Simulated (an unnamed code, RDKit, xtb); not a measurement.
# C5H7ClF2O: which of the isomers drawn lies lowest?

A sample of isomers of C5H7ClF2O is drawn. Aim: find which of them has the lowest free energy at 298.15 K, then its properties. The sample is small against all isomers, and the most stable one of this formula need not be in it.

Plan: many cheap relaxations first (GFN2-xTB), then density-functional screening, relaxation at PBE-D3(BJ)/def2-SVP, vibrations (at GFN2-xTB) and a final energy. The numbers are computed, not measured.

## 1. Drawing up candidates

Isomers were taken from a list of plausible structures; this is a sample, not all of them. That gives 14 candidates.

```tsv
label	SMILES	spin
c254	C/C=C(\Cl)COC(F)F	singlet
c268	F[C@@H]1OCC[C@@H]1[C@@H](F)Cl	singlet
c427	C/C(Cl)=C\COC(F)F	singlet
c429	CO[C@@H]1C[C@@H]1C(F)(F)Cl	singlet
c432	FCO/C=C/C[C@H](F)Cl	singlet
c461	C=C(Cl)CO[C@H](F)CF	singlet
c472	FC[C@@H]1O[C@@H](F)[C@H]1CCl	singlet
c538	C/C(=C\Cl)[C@H](F)OCF	singlet
c556	C=CO[C@@](C)(F)[C@H](F)Cl	singlet
c721	C/C=C(/CCl)OC(F)F	singlet
c827	C=C[C@H](Cl)C(F)(F)CO	singlet
c831	CCO/C(F)=C(\Cl)CF	singlet
c914	C=C[C@H](CO)C(F)(F)Cl	singlet
c948	FCO[C@@H]1C[C@@H](Cl)[C@@H]1F	singlet
```

Candidates are built by distance geometry, with a force field where one applies, in up to four conformers (letters a to d).

## 2. First filter: tight binding

All 53 starts are relaxed the same way. One of them, c429d (taken from a list of plausible isomers, embedded by distance geometry and MMFF94), in full:

Input file start.xyz:

```xyz
16
c429d
C     -0.393919     2.463880    -0.960526
C     -0.286988     0.990342     0.862643
C     -1.039966     0.002901     1.792759
C     -0.698084     1.368386     2.275279
C     -1.669671     2.468876     2.552307
Cl    -3.327090     2.206379     1.944682
F     -1.709757     2.596473     3.903418
F     -1.160376     3.642940     2.055897
O     -1.048631     1.497039    -0.204238
H     -0.079876     3.307091    -0.298967
H      0.491383     2.065776    -1.430820
H     -1.071350     2.831648    -1.751675
H      0.783935     0.718085     0.718096
H     -0.470890    -0.829527     2.189376
H     -2.052435    -0.283086     1.479153
H      0.086180     1.462508     3.001709
```

Run with:

```bash
$ xtb start.xyz --gfn 2 --opt
```

The log of the run (excerpt; [...] marks lines left out):

```text
* xtb version 6.7.1
[...]
          :  # basis functions                  49          :
[...]
          :  # electrons                        54          :
[...]
          :  Hamiltonian                  GFN2-xTB          :
[...]
          :  net charge                          0          :
          :  unpaired electrons                  0          :
[...]
   *** convergence criteria satisfied after 13 iterations ***
[...]
   *** GEOMETRY OPTIMIZATION CONVERGED AFTER 14 ITERATIONS ***
[...]
   *** convergence criteria satisfied after 3 iterations ***
[...]
         ::                     SUMMARY                     ::
         :::::::::::::::::::::::::::::::::::::::::::::::::::::
         :: total energy             -32.329073949284 Eh    ::
         :: gradient norm              0.000522186730 Eh/a0 ::
         :: HOMO-LUMO gap              6.192669755843 eV    ::
         ::.................................................::
         :: SCC energy               -32.552596559212 Eh    ::
         :: -> isotropic ES            0.048439576769 Eh    ::
         :: -> anisotropic ES          0.001004974911 Eh    ::
         :: -> anisotropic XC         -0.006885230122 Eh    ::
         :: -> dispersion             -0.012002402564 Eh    ::
         :: repulsion energy           0.223522609928 Eh    ::
         :: add. restraining           0.000000000000 Eh    ::
         :: total charge               0.000000000000 e     ::
         :::::::::::::::::::::::::::::::::::::::::::::::::::::
[...]
        27        2.0000           -0.4164009             -11.3308 (HOMO)
        28                         -0.1888245              -5.1382 (LUMO)
[...]
     #   Z          covCN         q      C6AA      α(0)
     1   6          3.657     0.032    20.323     6.471
     2   6          3.764     0.126    18.566     6.142
     3   6          3.806    -0.077    21.969     6.672
     4   6          3.875    -0.060    21.604     6.609
     5   6          3.433     0.401    16.921     6.267
     6  17          0.967    -0.126   103.081    15.533
     7   9          0.820    -0.203    11.269     3.966
     8   9          0.819    -0.206    11.296     3.971
     9   8          1.702    -0.291    18.830     5.859
    10   1          0.924     0.046     2.373     2.409
    11   1          0.924     0.034     2.525     2.485
    12   1          0.925     0.070     2.088     2.260
    13   1          0.924     0.032     2.552     2.498
    14   1          0.926     0.066     2.130     2.282
[...]
     #   Z sym  total        # sym  WBO       # sym  WBO       # sym  WBO
 ---------------------------------------------------------------------------
     1   6      3.943 --    12      0.979    10      0.979    11      0.978
                             9      0.978
     2   6      3.920 --     9      1.018     3      0.978    13      0.957
                             4      0.924
     3   6      3.939 --     2      0.978    14      0.977    15      0.970
                             4      0.954
     4   6      3.921 --     5      0.982    16      0.958     3      0.954
                             2      0.924
     5   6      3.855 --     4      0.982     7      0.955     8      0.951
                             6      0.936
     6  17      1.066 --     5      0.936
     7   9      1.078 --     5      0.955
     8   9      1.076 --     5      0.951
[...]
molecular dipole:
                 x           y           z       tot (Debye)
 q only:        0.893      -0.719      -0.418
   full:        0.929      -0.633      -0.450       3.078
molecular quadrupole (traceless):
[...]
          | TOTAL ENERGY              -32.329073949284 Eh   |
          | GRADIENT NORM               0.000522186730 Eh/α |
          | HOMO-LUMO GAP               6.192669755843 eV   |
           -------------------------------------------------
[...]
```

## 3. The minima found

53 of the 53 relaxations converged; 5 ended on a minimum already found. 48 distinct structures remain, the lowest 22 here:

```tsv
label	start	SMILES after	spin	energy (kcal/mol)
c268a	drawn	F[C@@H]1OCC[C@@H]1[C@@H](F)Cl	singlet	0.0
c268b	drawn	F[C@@H]1OCC[C@@H]1[C@@H](F)Cl	singlet	3.3
c268c	drawn	F[C@@H]1OCC[C@@H]1[C@@H](F)Cl	singlet	3.6
c948a	drawn	FCO[C@@H]1C[C@@H](Cl)[C@@H]1F	singlet	16.3
c427d	drawn	C/C(Cl)=C\COC(F)F	singlet	16.7
c427b	drawn	C/C(Cl)=C\COC(F)F	singlet	17.2
c254c	drawn	C/C=C(\Cl)COC(F)F	singlet	17.6
c721b	drawn	C/C=C(/CCl)OC(F)F	singlet	18.0
c254b	drawn	C/C=C(\Cl)COC(F)F	singlet	18.0
c538a	drawn	C/C(=C\Cl)[C@H](F)OCF	singlet	18.2
c948c	drawn	FCO[C@@H]1C[C@@H](Cl)[C@@H]1F	singlet	18.5
c427c	drawn	C/C(Cl)=C\COC(F)F	singlet	18.6
c721c	drawn	C/C=C(/CCl)OC(F)F	singlet	18.6
c254a	drawn	C/C=C(\Cl)COC(F)F	singlet	18.7
c538b	drawn	C/C(=C\Cl)[C@H](F)OCF	singlet	18.7
c538d	drawn	C/C(=C\Cl)[C@H](F)OCF	singlet	18.7
c472a	drawn	FC[C@@H]1O[C@@H](F)[C@H]1CCl	singlet	18.9
c427a	drawn	C/C(Cl)=C\COC(F)F	singlet	19.0
c472b	drawn	FC[C@@H]1O[C@@H](F)[C@H]1CCl	singlet	19.0
c472c	drawn	FC[C@@H]1O[C@@H](F)[C@H]1CCl	singlet	20.2
c721d	drawn	C/C=C(/CCl)OC(F)F	singlet	20.2
c472d	drawn	FC[C@@H]1O[C@@H](F)[C@H]1CCl	singlet	20.6
```

## 4. Second filter: single points

A choice of the minima (the low ones first, few conformers of a pattern, up to a cap) and the lowest that fell apart get a single point at r2SCAN-D4/def2-SVP on the tight-binding geometry, and one at HF/STO-3G for comparison. The lowest singlets are also tried as triplets at the same geometry (label ending in t). Within 30 kcal/mol but not screened, among others: c268c, c427c, c254a, c538d, c427a, c472c, c721d, c472d, c432c, c432d and 14 more. The first, c268a:

Input file input.yaml:

```yaml
crystal:
  periodic: [false, false, false]
  atoms:
    - {symbol: C, position_ang: [0.074126, 1.991719, 1.976917]}
    - {symbol: C, position_ang: [-1.557967, 3.053096, 0.775190]}
    - {symbol: C, position_ang: [-1.108128, 1.844279, -0.057892]}
    - {symbol: C, position_ang: [0.275225, 1.528125, 0.527100]}
    - {symbol: C, position_ang: [0.672601, 0.069849, 0.401240]}
    - {symbol: Cl, position_ang: [2.290367, -0.192876, 1.101520]}
    - {symbol: F, position_ang: [-0.589455, 0.983489, 2.672548]}
    - {symbol: F, position_ang: [0.718261, -0.286347, -0.910236]}
    - {symbol: O, position_ang: [-0.700236, 3.111091, 1.922268]}
    - {symbol: H, position_ang: [0.986264, 2.190281, 2.547764]}
    - {symbol: H, position_ang: [-2.594974, 2.961869, 1.108339]}
    - {symbol: H, position_ang: [-1.436291, 3.998150, 0.239120]}
    - {symbol: H, position_ang: [-1.068023, 2.064462, -1.121033]}
    - {symbol: H, position_ang: [-1.775763, 0.997099, 0.102978]}
    - {symbol: H, position_ang: [1.043064, 2.154690, 0.065015]}
    - {symbol: H, position_ang: [-0.026806, -0.608243, 0.903002]}
basis:
  gaussian: {orbitals: def2-SVP}
hamiltonian: {xc: {name: r2SCAN}, dispersion: d4}
scf: {lower_state_search: "off"}
```

Run with:

```bash
$ dft run input.yaml --threads 4 --pin off --max-ram 7830MiB --events-out events.jsonl --progress --plain --runs-dir runs
```

The log of the run (excerpt; [...] marks lines left out):

```text
Warning: RAYON_NUM_THREADS=4 ignored (pool sized by the plan → 4); use --threads N
Functional definition: r2SCAN
  name "r2SCAN"
[...]
1830 factors; their error is unknown
[...]
mean field -25281.76483948 eV, -929.0877212553 hartree, gradient 9.2e-6 eV, S^2 0.000000; 0 other end points of the search recorded, 0 dependent functions left out
reference -25281.76484874 eV, -929.0877215955 hartree; 40, 40 occupied and 125, 125 virtual orbitals, 1830 factors
Total energy: -25281.87705538 eV, -929.0918451136 hartree
Checks for a lower state left out: stability, starts, cluster_reference, orbital_swaps, neighbouring_geometries, increment
```

Wall time 3 s (4 threads of Arm Neoverse V1, shared host).

Relative energies in kcal/mol, each column from its lowest structure that stays in one piece:

```tsv
label	SMILES	spin	GFN2-xTB	HF/STO-3G	r2SCAN-D4/def2-SVP
c268a	F[C@@H]1OCC[C@@H]1[C@@H](F)Cl	singlet	0.0	0.0	0.0
c268b	F[C@@H]1OCC[C@@H]1[C@@H](F)Cl	singlet	3.3	1.8	3.6
c254b	C/C=C(\Cl)COC(F)F	singlet	18.0	39.2	11.1
c721b	C/C=C(/CCl)OC(F)F	singlet	18.0	37.0	11.8
c254c	C/C=C(\Cl)COC(F)F	singlet	17.6	38.9	11.8
c427b	C/C(Cl)=C\COC(F)F	singlet	17.2	40.3	12.2
c721c	C/C=C(/CCl)OC(F)F	singlet	18.6	36.5	12.5
c427d	C/C(Cl)=C\COC(F)F	singlet	16.7	39.7	12.9
c538a	C/C(=C\Cl)[C@H](F)OCF	singlet	18.2	43.2	17.2
c538b	C/C(=C\Cl)[C@H](F)OCF	singlet	18.7	43.5	17.4
c472a	FC[C@@H]1O[C@@H](F)[C@H]1CCl	singlet	18.9	22.5	23.1
c472b	FC[C@@H]1O[C@@H](F)[C@H]1CCl	singlet	19.0	22.7	23.5
c831a	CCO/C(F)=C(\Cl)CF	singlet	22.1	42.6	27.4
c948a	FCO[C@@H]1C[C@@H](Cl)[C@@H]1F	singlet	16.3	25.9	27.6
c948c	FCO[C@@H]1C[C@@H](Cl)[C@@H]1F	singlet	18.5	27.8	29.9
c831b	CCO/C(F)=C(\Cl)CF	singlet	23.6	43.6	30.2
c254bt	C/C=C(\Cl)COC(F)F	triplet	–	–	103.3
c268at	F[C@@H]1OCC[C@@H]1[C@@H](F)Cl	triplet	–	–	165.7
```

## 5. Relaxing the best candidates

5 candidates are relaxed at PBE-D3(BJ)/def2-SVP (chosen among the lowest in one piece, one conformer a pattern). The first, c268a:

Changes to input.yaml since step 4:

```diff
@@ -20,4 +20,10 @@
 basis:
-  gaussian: {orbitals: def2-SVP}
-hamiltonian: {xc: {name: r2SCAN}, dispersion: d4}
-scf: {lower_state_search: "off"}
+  gaussian:
+    orbitals: def2-SVP
+relax:
+  f_tol: 0.006
+hamiltonian:
+  xc: {name: PBE}
+  dispersion: d3bj
+scf:
+  lower_state_search: "off"
```

Run with:

```bash
$ dft run input.yaml --threads 4 --pin off --max-ram 7830MiB --events-out events.jsonl --progress --plain --runs-dir runs
```

The log of the run:

```text
Warning: RAYON_NUM_THREADS=4 ignored (pool sized by the plan → 4); use --threads N
The last accepted step is kept in runs//last_step.txt (removed where the run ends without a failure and the disk answers)
Functional definition: PBE
  name "PBE"
  parameter kappa = 0.804
  parameter beta = 0.06672455060314922
  exchange = pbe_x(kappa = kappa, mu = beta*pi^2/3)
  correlation = pbe_c(beta = beta)
these checks for a lower state are left out or cut short: stability, starts, cluster_reference, orbital_swaps, neighbouring_geometries, increment
1830 factors; their error is unknown
mean field evaluation 1: about -25261.0676 eV, gradient 6.1e1 eV
mean field evaluation 2: about -25250.9085 eV, gradient 8.9e1 eV
mean field evaluation 4: about -25269.7422 eV, gradient 5.3e0 eV
mean field evaluation 8: about -25269.7895 eV, gradient 1.7e-1 eV
mean field evaluation 16: about -25269.6795 eV, gradient 3.7e-4 eV
mean field -25269.67951973 eV, -928.6435939461 hartree, gradient 5.0e-6 eV, S^2 0.000000; 0 other end points of the search recorded, 0 dependent functions left out
the calculation of the forces begins
reference -25269.67955293 eV, -928.6435951661 hartree; 40, 40 occupied and 125, 125 virtual orbitals, 1830 factors
relax step   1: F+E_penalty+E_count = -25270.10207481 eV  Δ(F+E_penalty+E_count) = +0.000e0 eV  max|allowed force component| = 6.430e-1 eV/Å  Δτ_max = 0.0000 Å  (20 SCF iters, accepted)
these checks for a lower state are left out or cut short: stability, starts, cluster_reference, orbital_swaps, neighbouring_geometries, increment
1830 factors; their error is unknown
mean field -25269.74553992 eV, -928.6460201432 hartree, gradient 2.8e-6 eV, S^2 0.000000; 0 other end points of the search recorded, 0 dependent functions left out
the calculation of the forces begins
reference -25269.74557320 eV, -928.6460213663 hartree; 40, 40 occupied and 125, 125 virtual orbitals, 1830 factors
relax step   2: F+E_penalty+E_count = -25270.16560897 eV  Δ(F+E_penalty+E_count) = -6.353e-2 eV  max|allowed force component| = 2.334e-1 eV/Å  Δτ_max = 0.0360 Å  (21 SCF iters, accepted)
these checks for a lower state are left out or cut short: stability, starts, cluster_reference, orbital_swaps, neighbouring_geometries, increment
1830 factors; their error is unknown
mean field evaluation 32: about -25269.8498 eV, gradient 2.1e0 eV
mean field -25269.75600521 eV, -928.6464047355 hartree, gradient 2.9e-6 eV, S^2 0.000000; 0 other end points of the search recorded, 0 dependent functions left out
the calculation of the forces begins
reference -25269.75603862 eV, -928.6464059635 hartree; 40, 40 occupied and 125, 125 virtual orbitals, 1830 factors
relax step   3: F+E_penalty+E_count = -25270.17511698 eV  Δ(F+E_penalty+E_count) = -9.508e-3 eV  max|allowed force component| = 1.028e-1 eV/Å  Δτ_max = 0.0365 Å  (21 SCF iters, accepted)
[... from here on, the SCF cycles and remarks between the steps are left out ...]
relax step   4: F+E_penalty+E_count = -25270.17699716 eV  Δ(F+E_penalty+E_count) = -1.880e-3 eV  max|allowed force component| = 5.099e-2 eV/Å  Δτ_max = 0.0245 Å  (21 SCF iters, accepted)
relax step   5: F+E_penalty+E_count = -25270.17917552 eV  Δ(F+E_penalty+E_count) = -2.178e-3 eV  max|allowed force component| = 6.734e-2 eV/Å  Δτ_max = 0.0513 Å  (20 SCF iters, accepted)
relax step   6: F+E_penalty+E_count = -25270.17524495 eV  Δ(F+E_penalty+E_count) = +3.931e-3 eV  max|allowed force component| = 2.601e-1 eV/Å  Δτ_max = 0.0496 Å  (20 SCF iters, rejected (line search))
relax step   7: F+E_penalty+E_count = -25270.18059887 eV  Δ(F+E_penalty+E_count) = -1.423e-3 eV  max|allowed force component| = 2.356e-2 eV/Å  Δτ_max = 0.0242 Å  (21 SCF iters, accepted)
relax step   8: F+E_penalty+E_count = -25270.18094560 eV  Δ(F+E_penalty+E_count) = -3.467e-4 eV  max|allowed force component| = 3.028e-2 eV/Å  Δτ_max = 0.0346 Å  (20 SCF iters, accepted)
relax step   9: F+E_penalty+E_count = -25270.18133670 eV  Δ(F+E_penalty+E_count) = -3.911e-4 eV  max|allowed force component| = 1.637e-2 eV/Å  Δτ_max = 0.0215 Å  (21 SCF iters, accepted)
relax step  10: F+E_penalty+E_count = -25270.18137018 eV  Δ(F+E_penalty+E_count) = -3.347e-5 eV  max|allowed force component| = 1.032e-2 eV/Å  Δτ_max = 0.0056 Å  (22 SCF iters, accepted)
these checks for a lower state are left out or cut short: stability, starts, cluster_reference, orbital_swaps, neighbouring_geometries, increment
1830 factors; their error is unknown
mean field -25269.76212532 eV, -928.6466296455 hartree, gradient 1.1e-6 eV, S^2 0.000000; 0 other end points of the search recorded, 0 dependent functions left out
the calculation of the forces begins
reference -25269.76215883 eV, -928.6466308769 hartree; 40, 40 occupied and 125, 125 virtual orbitals, 1830 factors
relax step  11: F+E_penalty+E_count = -25270.18138361 eV  Δ(F+E_penalty+E_count) = -1.344e-5 eV  max|allowed force component| = 2.682e-3 eV/Å  Δτ_max = 0.0012 Å  (13 SCF iters, accepted)
Total energy: -25270.18141712 eV, -928.6620383352 hartree
Atom 0 at     0.037635     1.948379     2.011249 Å, force    -0.001251    -0.000154    -0.000217 eV/Å
Atom 1 at    -1.530475     3.089260     0.742095 Å, force     0.000752     0.000260    -0.000069 eV/Å
Atom 2 at    -1.149328     1.814164    -0.021032 Å, force     0.000225    -0.000951     0.000931 eV/Å
Atom 3 at     0.245768     1.514862     0.554053 Å, force     0.001609     0.000886     0.001374 eV/Å
Atom 4 at     0.709542     0.084821     0.367254 Å, force    -0.001503    -0.000253     0.000984 eV/Å
Atom 5 at     2.379941    -0.128170     1.027384 Å, force    -0.000631     0.001075    -0.000214 eV/Å
Atom 6 at    -0.621159     0.905211     2.689494 Å, force     0.000200    -0.001240     0.000290 eV/Å
Atom 7 at     0.708548    -0.236479    -0.964000 Å, force     0.000347    -0.000593    -0.002682 eV/Å
Atom 8 at    -0.759318     3.072318     1.964662 Å, force    -0.000545     0.001575    -0.000052 eV/Å
Atom 9 at     0.960327     2.167415     2.585791 Å, force     0.000635    -0.000267    -0.000309 eV/Å
Atom 10 at    -2.609933     3.142729     0.991500 Å, force    -0.000254    -0.000115    -0.000122 eV/Å
Atom 11 at    -1.258116     4.008809     0.179838 Å, force     0.000117     0.000043    -0.000064 eV/Å
Atom 12 at    -1.145033     1.942278    -1.118909 Å, force     0.000391    -0.000010    -0.000213 eV/Å
Atom 13 at    -1.839958     0.983841     0.230871 Å, force    -0.000046    -0.000375    -0.000072 eV/Å
Atom 14 at     1.004900     2.185330     0.097373 Å, force     0.000136     0.000154    -0.000375 eV/Å
Atom 15 at     0.068923    -0.634035     0.916216 Å, force    -0.000182    -0.000034     0.000813 eV/Å
Dipole moment:    -0.241445     0.241412    -0.291390 e Å
Checks for a lower state left out: stability, starts, cluster_reference, orbital_swaps, neighbouring_geometries, increment
```

It took 23 s on 4 threads of Arm Neoverse V1, shared host.

Energy change by step (eV): 0.0000, -0.0635, -0.0730, -0.0749, -0.0771, -0.0732, -0.0785, -0.0789, -0.0793, -0.0793, -0.0793.

After the run. Bond lengths: C2–C3 1.534 Å, C1–C4 1.534 Å, C3–C4 1.538 Å, C4–C5 1.515 Å, C5–Cl6 1.809 Å, C1–F7 1.408 Å, C5–F8 1.369 Å, C1–O9 1.379 Å, C2–O9 1.446 Å, C1–H10 1.109 Å, C2–H11 1.109 Å, C2–H12 1.112 Å, C3–H13 1.105 Å, C3–H14 1.109 Å, C4–H15 1.111 Å, C5–H16 1.108 Å. Some angles: C2–C3–C4 101.6°, C3–C2–O9 106.2°, C1–C4–C3 100.2°, C1–C4–C5 115.2°, C3–C4–C5 114.5°, C4–C1–F7 108.2°, C4–C1–O9 106.1°, F7–C1–O9 110.5°, C4–C5–Cl6 110.4°, C4–C5–F8 109.9°.

## 6. After refinement

```tsv
label	spin	r2SCAN-D4/def2-SVP (kcal/mol)	PBE-D3(BJ)/def2-SVP, relaxed (kcal/mol)	time
c268a	singlet	0.0	0.0	23 s
c721b	singlet	11.8	9.8	38 s
c254b	singlet	11.1	10.4	25 s
c427b	singlet	12.2	11.2	28 s
c538a	singlet	17.2	16.0	31 s
```

c268a: Bond lengths: C2–C3 1.534 Å, C1–C4 1.534 Å, C3–C4 1.538 Å, C4–C5 1.515 Å, C5–Cl6 1.809 Å, C1–F7 1.408 Å, C5–F8 1.369 Å, C1–O9 1.379 Å, C2–O9 1.446 Å, C1–H10 1.109 Å, C2–H11 1.109 Å, C2–H12 1.112 Å, C3–H13 1.105 Å, C3–H14 1.109 Å, C4–H15 1.111 Å, C5–H16 1.108 Å. Some angles: C2–C3–C4 101.6°, C3–C2–O9 106.2°, C1–C4–C3 100.2°, C1–C4–C5 115.2°, C3–C4–C5 114.5°, C4–C1–F7 108.2°, C4–C1–O9 106.1°, F7–C1–O9 110.5°, C4–C5–Cl6 110.4°, C4–C5–F8 109.9°.

c721b: Bond lengths: C1–C2 1.494 Å, C2–C3 1.354 Å, C3–C4 1.494 Å, C4–Cl6 1.834 Å, C5–F7 1.347 Å, C5–F8 1.370 Å, C3–O9 1.389 Å, C5–O9 1.380 Å, C1–H10 1.111 Å, C1–H11 1.106 Å, C1–H12 1.112 Å, C2–H13 1.102 Å, C4–H14 1.104 Å, C4–H15 1.105 Å, C5–H16 1.113 Å. Some angles: C1–C2–C3 125.5°, C2–C3–C4 123.0°, C2–C3–O9 118.1°, C4–C3–O9 118.7°, C3–C4–Cl6 112.9°, F7–C5–F8 107.6°, F7–C5–O9 106.3°, F8–C5–O9 110.2°, C3–O9–C5 120.6°, C1–C2–H13 118.2°.

c254b: Bond lengths: C1–C2 1.492 Å, C2–C3 1.350 Å, C3–C4 1.505 Å, C3–Cl6 1.756 Å, C5–F7 1.376 Å, C5–F8 1.347 Å, C4–O9 1.431 Å, C5–O9 1.368 Å, C1–H10 1.111 Å, C1–H11 1.111 Å, C1–H12 1.106 Å, C2–H13 1.105 Å, C4–H14 1.112 Å, C4–H15 1.108 Å, C5–H16 1.116 Å. Some angles: C1–C2–C3 127.4°, C2–C3–C4 124.4°, C2–C3–Cl6 121.9°, C4–C3–Cl6 113.8°, C3–C4–O9 114.0°, F7–C5–F8 108.1°, F7–C5–O9 110.7°, F8–C5–O9 106.8°, C4–O9–C5 115.1°, C1–C2–H13 117.5°.

c427b: Bond lengths: C1–C2 1.498 Å, C2–C3 1.352 Å, C3–C4 1.502 Å, C2–Cl6 1.757 Å, C5–F7 1.346 Å, C5–F8 1.383 Å, C4–O9 1.443 Å, C5–O9 1.364 Å, C1–H10 1.109 Å, C1–H11 1.106 Å, C1–H12 1.110 Å, C3–H13 1.101 Å, C4–H14 1.110 Å, C4–H15 1.107 Å, C5–H16 1.116 Å. Some angles: C1–C2–C3 128.3°, C1–C2–Cl6 113.2°, C3–C2–Cl6 118.5°, C2–C3–C4 124.7°, C3–C4–O9 113.3°, F7–C5–F8 107.9°, F7–C5–O9 107.2°, F8–C5–O9 110.7°, C4–O9–C5 114.8°, C2–C1–H10 109.8°.

(Continued in part 2 of 2.)
